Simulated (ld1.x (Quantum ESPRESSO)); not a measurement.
# Pseudopotential generation for curium: RRKJ, PBEsol, part 2 of 2

Do these settings give a usable potential? It is generated, then checked for transferability, scattering, ghosts and hardness.

ld1.x (Quantum ESPRESSO) 7.5; PBEsol, scalar-relativistic. Earlier steps stand in the parts before.

### Step 3. Configuration tests

Input file Cm.test.in:

```
 &input
   title='Cm', zed=96., rel=1, dft='PBESOL', iswitch=2,
   config='[Rn] 5f7 6d1 7s2 7p0'
 /
 &test
   file_pseudo='Cm.UPF', nconf=8,
   configts(1)='5f7 6s2 6p6 6d1 7s2 7p0',
   configts(2)='5f7 6s2 6p6 6d1 7s1 7p0',
   configts(3)='5f7 6s2 6p6 6d1 7s0 7p0',
   configts(4)='5f7 6s2 6p6 6d0 7s0 7p0',
   configts(5)='5f7 6s2 6p6 6d1 7s0 7p2',
   configts(6)='5f7 6s2 6p6 6d0 7s2 7p0',
   configts(7)='5f8 6s2 6p6 6d0 7s2 7p0',
   configts(8)='5f6 6s2 6p6 6d0 7s0 7p0'
 /
```

Command:

```
$ ld1.x < Cm.test.in > Cm.test.out
```

Cm.test.out, the pseudopotential blocks, each with the warnings that came before it:

```text
     Warning: convergence not achieved
     ---------------------- Testing the pseudopotential ----------------------

     Cm
     scalar relativistic calculation

     atomic number is 96.00   valence charge is 18.00
     dft =PBESOL   lsd =0 sic =0 latt =0  beta=0.20 tr2=1.0E-14
     mesh =1295 r(mesh) = 100.54967 xmin = -7.00 dx = 0.01250

     n l     nl             e AE (Ry)        e PS (Ry)    De AE-PS (Ry)
     4 3     5F   1( 7.00)       -0.50037       -0.50037        0.00000
     1 0     6S   1( 2.00)       -4.12400       -4.12404        0.00004
     2 1     6P   1( 6.00)       -1.90919       -1.90920        0.00000
     3 2     6D   1( 1.00)       -0.14932       -0.14932        0.00000
     2 0     7S   1( 2.00)       -0.33498       -0.34514        0.01016  !
     3 1     7P   1( 0.00)       -0.07955       -0.08006        0.00051

     eps = 8.5E-11  iter =201

     Etot =  -62436.475994 Ry,  -31218.237997 Ha, -849491.532050 eV
     Etotps =  -189.799796 Ry,     -94.899898 Ha,   -2582.357774 eV

     Ekin =     117.292471 Ry,      58.646236 Ha,    1595.845370 eV
     Encl =    -394.196945 Ry,    -197.098472 Ha,   -5363.322664 eV
     Ehrt =     171.772989 Ry,      85.886494 Ha,    2337.090571 eV
     Ecxc =     -19.551029 Ry,      -9.775515 Ha,    -266.005307 eV
     Epseu=     -65.117281 Ry,     -32.558641 Ha,    -885.965745 eV

     ---------------------- End of pseudopotential test ----------------------

     Warning: convergence not achieved
     ---------------------- Testing the pseudopotential ----------------------

     Cm
     [...]
     n l     nl             e AE (Ry)        e PS (Ry)    De AE-PS (Ry)
     4 3     5F   1( 7.00)       -0.97332       -0.98140        0.00808  !
     1 0     6S   1( 2.00)       -4.59854       -4.60592        0.00738  !
     2 1     6P   1( 6.00)       -2.38313       -2.38956        0.00643  !
     3 2     6D   1( 1.00)       -0.57819       -0.58243        0.00424
     2 0     7S   1( 1.00)       -0.72878       -0.74509        0.01631  !
     3 1     7P   1( 0.00)       -0.39938       -0.40241        0.00303

     eps = 2.5E-11  iter =201

     Etot =  -62435.948403 Ry,  -31217.974201 Ha, -849484.353814 eV
     Etotps =  -189.258836 Ry,     -94.629418 Ha,   -2574.997643 eV
     dEtot_ae =       0.527591 Ry
     dEtot_ps =       0.540960 Ry,   Delta E=      -0.013369 Ry

     [...]
     ---------------------- End of pseudopotential test ----------------------

     Warning: convergence not achieved
     ---------------------- Testing the pseudopotential ----------------------

     Cm
     [...]
     n l     nl             e AE (Ry)        e PS (Ry)    De AE-PS (Ry)
     4 3     5F   1( 7.00)       -1.51942       -1.53848        0.01906  !
     1 0     6S   1( 2.00)       -5.14766       -5.16483        0.01717  !
     2 1     6P   1( 6.00)       -2.92835       -2.94301        0.01466  !
     3 2     6D   1( 1.00)       -1.06583       -1.07590        0.01007  !
     2 0     7S   1( 0.00)       -1.16038       -1.18540        0.02503  !
     3 1     7P   1( 0.00)       -0.76060       -0.76821        0.00760  !

     eps = 3.2E-12  iter =201

     Etot =  -62435.007173 Ry,  -31217.503586 Ha, -849471.547726 eV
     Etotps =  -188.296655 Ry,     -94.148327 Ha,   -2561.906502 eV
     dEtot_ae =       1.468821 Ry
     dEtot_ps =       1.503141 Ry,   Delta E=      -0.034320 Ry

     [...]
     ---------------------- End of pseudopotential test ----------------------

     Warning: convergence not achieved
     ---------------------- Testing the pseudopotential ----------------------

     Cm
     [...]
     n l     nl             e AE (Ry)        e PS (Ry)    De AE-PS (Ry)
     4 3     5F   1( 7.00)       -2.25877       -2.27707        0.01830  !
     1 0     6S   1( 2.00)       -5.89396       -5.91134        0.01738  !
     2 1     6P   1( 6.00)       -3.65394       -3.67030        0.01636  !
     3 2     6D   1( 0.00)       -1.69603       -1.70781        0.01178  !
     2 0     7S   1( 0.00)       -1.69916       -1.73137        0.03222  !
     3 1     7P   1( 0.00)       -1.20874       -1.21899        0.01025  !

     eps = 3.1E-10  iter =201

     Etot =  -62433.632362 Ry,  -31216.816181 Ha, -849452.842467 eV
     Etotps =  -186.910334 Ry,     -93.455167 Ha,   -2543.044650 eV
     dEtot_ae =       2.843632 Ry
     dEtot_ps =       2.889461 Ry,   Delta E=      -0.045829 Ry

     [...]
     ---------------------- End of pseudopotential test ----------------------

     Warning: convergence not achieved
     ---------------------- Testing the pseudopotential ----------------------

     Cm
     [...]
     n l     nl             e AE (Ry)        e PS (Ry)    De AE-PS (Ry)
     4 3     5F   1( 7.00)       -0.72270       -0.73558        0.01288  !
     1 0     6S   1( 2.00)       -4.35025       -4.36144        0.01119  !
     2 1     6P   1( 6.00)       -2.13215       -2.14117        0.00902  !
     3 2     6D   1( 1.00)       -0.31462       -0.31983        0.00521  !
     2 0     7S   1( 0.00)       -0.46447       -0.48094        0.01646  !
     3 1     7P   1( 2.00)       -0.17560       -0.17890        0.00330

     eps = 1.3E-10  iter =201

     Etot =  -62435.931402 Ry,  -31217.965701 Ha, -849484.122497 eV
     Etotps =  -189.232194 Ry,     -94.616097 Ha,   -2574.635167 eV
     dEtot_ae =       0.544592 Ry
     dEtot_ps =       0.567601 Ry,   Delta E=      -0.023009 Ry

     [...]
     ---------------------- End of pseudopotential test ----------------------

     Warning: convergence not achieved
     ---------------------- Testing the pseudopotential ----------------------

     Cm
     [...]
     n l     nl             e AE (Ry)        e PS (Ry)    De AE-PS (Ry)
     4 3     5F   1( 7.00)       -1.07381       -1.07064       -0.00317
     1 0     6S   1( 2.00)       -4.70284       -4.70101       -0.00183
     2 1     6P   1( 6.00)       -2.47852       -2.47857        0.00005
     3 2     6D   1( 0.00)       -0.64210       -0.64267        0.00057
     2 0     7S   1( 2.00)       -0.77627       -0.79031        0.01404  !
     3 1     7P   1( 0.00)       -0.42923       -0.43039        0.00116

     eps = 2.4E-12  iter =201

     Etot =  -62436.090791 Ry,  -31218.045396 Ha, -849486.291105 eV
     Etotps =  -189.414197 Ry,     -94.707098 Ha,   -2577.111436 eV
     dEtot_ae =       0.385202 Ry
     dEtot_ps =       0.385599 Ry,   Delta E=      -0.000396 Ry

     [...]
     ---------------------- End of pseudopotential test ----------------------

     Warning: convergence not achieved
     ---------------------- Testing the pseudopotential ----------------------

     Cm
     [...]
     n l     nl             e AE (Ry)        e PS (Ry)    De AE-PS (Ry)
     4 3     5F   1( 8.00)       -0.22714       -0.22672       -0.00043
     1 0     6S   1( 2.00)       -3.87403       -3.87361       -0.00042
     2 1     6P   1( 6.00)       -1.71635       -1.72027        0.00392
     3 2     6D   1( 0.00)       -0.07780       -0.08031        0.00251
     2 0     7S   1( 2.00)       -0.28935       -0.29707        0.00772  !
     3 1     7P   1( 0.00)       -0.06491       -0.06543        0.00052

     eps = 5.2E-11  iter =201

     Etot =  -62436.728500 Ry,  -31218.364250 Ha, -849494.967579 eV
     Etotps =  -190.047022 Ry,     -95.023511 Ha,   -2585.721459 eV
     dEtot_ae =      -0.252507 Ry
     dEtot_ps =      -0.247226 Ry,   Delta E=      -0.005280 Ry

     [...]
     ---------------------- End of pseudopotential test ----------------------

     ---------------------- Testing the pseudopotential ----------------------

     Cm
     [...]
     n l     nl             e AE (Ry)        e PS (Ry)    De AE-PS (Ry)
     4 3     5F   1( 6.00)       -3.39346       -3.41537        0.02190  !
     1 0     6S   1( 2.00)       -6.98378       -7.00661        0.02283  !
     2 1     6P   1( 6.00)       -4.65328       -4.66909        0.01580  !
     3 2     6D   1( 0.00)       -2.51588       -2.52555        0.00967  !
     2 0     7S   1( 0.00)       -2.37145       -2.42201        0.05056  !
     3 1     7P   1( 0.00)       -1.77768       -1.79245        0.01477  !

     eps = 6.8E-15  iter =112

     Etot =  -62430.811277 Ry,  -31215.405639 Ha, -849414.459657 eV
     Etotps =  -184.072520 Ry,     -92.036260 Ha,   -2504.434220 eV
     dEtot_ae =       5.664716 Ry
     dEtot_ps =       5.727276 Ry,   Delta E=      -0.062559 Ry

     [...]
     ---------------------- End of pseudopotential test ----------------------
```

Energies count from the reference configuration 5f7 6s2 6p6 6d1 7s2 7p0; the error is all-electron less pseudo. A star marks tests that logged a warning.

```tsv
valence configuration	charge	ΔE all-electron (eV)	error AE − PS (meV)
5f7 6s2 6p6 6d1 7s1 7p0 *	+1	7.178	-182
5f7 6s2 6p6 6d1 7s0 7p0 *	+2	19.984	-467
5f7 6s2 6p6 6d0 7s0 7p0 *	+3	38.690	-624
5f7 6s2 6p6 6d1 7s0 7p2 *	0	7.410	-313
5f7 6s2 6p6 6d0 7s2 7p0 *	+1	5.241	-5.4
5f8 6s2 6p6 6d0 7s2 7p0 *	0	-3.436	-72
5f6 6s2 6p6 6d0 7s0 7p0	+4	77.072	-851
```

### Step 4. Does it scatter like the atom?

Taken from the files of the generation run. The phase is arctan(r·u′/u) with u = r·R, unwrapped, with energies in Ry. A pole is an energy at which the radial function vanishes at the test radius. The pseudo phase is shifted by a multiple of π to meet the all-electron one at the reference energy. Levels narrower than the energy grid can be missing from the poles. The last column is the largest difference on the grid between −1 and +1 Ry.

```tsv
channel	radius (bohr)	reference (Ry)	poles AE	poles PS	window around the reference with phases within 0.05 rad (Ry)	largest difference near zero (rad)
s	3.42	-4.12	-4.11, 1.07	-4.11, 0.97	below -0.6	0.093
p	3.42	-1.91	-1.85, 2.47	-1.85, 2.42	below 4.4	0.031
d	3.42	-0.15	0.39, 4.63	0.39, 4.42	below 1.9	0.001
f	3.42	-0.50	-0.47, 2.82	-0.47, 2.87	below 4.3	0.005
```

Phases (rad) along the scan:

| E (Ry) | s AE | s PS | f AE | f PS |
| --- | --- | --- | --- | --- |
| -6.00 | 1.443 | 1.443 | 1.456 | 1.456 |
| -5.48 | 1.435 | 1.435 | 1.451 | 1.451 |
| -4.96 | 1.427 | 1.427 | 1.445 | 1.445 |
| -4.44 | 1.413 | 1.413 | 1.438 | 1.438 |
| -3.92 | -1.724 | -1.724 | 1.431 | 1.431 |
| -3.40 | -1.746 | -1.747 | 1.422 | 1.422 |
| -2.88 | -1.768 | -1.768 | 1.411 | 1.411 |
| -2.36 | -1.799 | -1.799 | 1.396 | 1.396 |
| -1.84 | -1.847 | -1.847 | 1.377 | 1.377 |
| -1.32 | -1.939 | -1.941 | 1.349 | 1.349 |
| -0.80 | -2.204 | -2.218 | 1.289 | 1.289 |
| -0.28 | -3.568 | -3.661 | -1.811 | -1.811 |
| 0.24 | -4.462 | -4.489 | -1.946 | -1.945 |
| 0.76 | -4.654 | -4.671 | -2.234 | -2.229 |
| 1.28 | -4.744 | -4.762 | -3.511 | -3.480 |
| 1.80 | -4.812 | -4.839 | -4.407 | -4.396 |
| 2.32 | -4.890 | -4.943 | -4.618 | -4.610 |
| 2.84 | -5.026 | -5.200 | -4.716 | -4.708 |
| 3.36 | -5.464 | -6.582 | -4.791 | -4.780 |
| 3.88 | -7.039 | -7.516 | -4.879 | -4.858 |
| 4.40 | -7.557 | -7.699 | -5.059 | -4.994 |
| 4.92 | -7.698 | -7.777 | -5.996 | -5.493 |

### Step 5. Cutoff and ghost test in a Bessel basis

A separate test, outside the generator: the pseudo-atom's Hamiltonian at the reference potential is diagonalised in spherical Bessel functions j_l(qr) that vanish at 20 bohr, with q² up to the cutoff.

All-electron valence levels (Ry): 6p -1.9092, 7p -0.0795, 6d -0.1493, 5f -0.5004, 6s -4.1240, 7s -0.3350. The lowest levels of each channel (Ry) by cutoff; the last column sums, over occupied levels, occupation times the distance from the level at 400 Ry. A positive value at high cutoff is not a bound level.

| cutoff (Ry) | p #1 | p #2 | d #1 | f #1 | s #1 | s #2 | Σ f·Δε (mRy) |
| --- | --- | --- | --- | --- | --- | --- | --- |
| 8 | -1.6944 | -0.0670 | -0.1398 | 0.0975 | -3.4956 | -0.2821 | 6867.6 |
| 15 | -1.7540 | -0.0700 | -0.1493 | 0.0975 | -3.8545 | -0.3115 | 5723.2 |
| 25 | -1.8810 | -0.0778 | -0.1493 | 0.0975 | -3.9935 | -0.3305 | 4645.4 |
| 35 | -1.9080 | -0.0799 | -0.1493 | 0.0973 | -4.0125 | -0.3319 | 4441.2 |
| 50 | -1.9090 | -0.0800 | -0.1493 | -0.0594 | -4.0916 | -0.3408 | 3162.2 |
| 70 | -1.9092 | -0.0800 | -0.1493 | -0.4501 | -4.1074 | -0.3435 | 389.1 |
| 100 | -1.9092 | -0.0800 | -0.1493 | -0.5002 | -4.1169 | -0.3443 | 18.0 |
| 120 | -1.9092 | -0.0800 | -0.1493 | -0.5003 | -4.1214 | -0.3449 | 6.6 |
| 180 | -1.9092 | -0.0800 | -0.1493 | -0.5004 | -4.1233 | -0.3451 | 1.7 |
| 200 | -1.9092 | -0.0800 | -0.1493 | -0.5004 | -4.1236 | -0.3451 | 0.9 |
| 260 | -1.9092 | -0.0800 | -0.1493 | -0.5004 | -4.1238 | -0.3451 | 0.4 |
| 400 | -1.9092 | -0.0800 | -0.1493 | -0.5004 | -4.1240 | -0.3451 | 0.0 |

The sum stays within 10 mRy from 120 Ry and within 1 mRy from 200 Ry. The sum leaves out empty levels, which can need more. Ghost test: no level below the all-electron spectrum of its channel (p, d, f, s tested).

### Step 6. Results

This closing draws on all 2 parts.

| quantity | value |
| --- | --- |
| cutoffs for 10 and 1 mRy, occupied levels | 120 Ry and 200 Ry |
| bound ghosts | none found |
| largest miss of a reference level | 138 meV (7s) |
| largest test error (AE − PS) | -851 meV, for 5f6 6s2 6p6 6d0 7s0 7p0 |
| largest phase difference near zero energy, channels read | 0.093 rad |

What this shows: Already in the reference configuration the 7s level is off by 138 meV; it has no partial wave or projector of its own. By total energies transferability is poor: the largest error is 851 meV on 77.1 eV, for 5f6 6s2 6p6 6d0 7s0 7p0. That test lies far up in energy; among those under 40 eV, nearer to bonding, the largest error is 624 meV. By its cutoff, 120 Ry for the looser tolerance, it is hard. The slowest occupied level is 6s: taken alone it needs 180 Ry to come within 1 mRy, against 100 Ry for 7s. It is free of bound ghosts as far as tested. Of the channels read, s scatters worst near zero energy, by up to 0.09 rad. These are tests on the free atom; a crystal test is still owed.

Time and hardware: the run behind this took 4.6 s of wall time on one thread of Intel Xeon 6975P-C. The machine was shared with other jobs, which can slow a run.
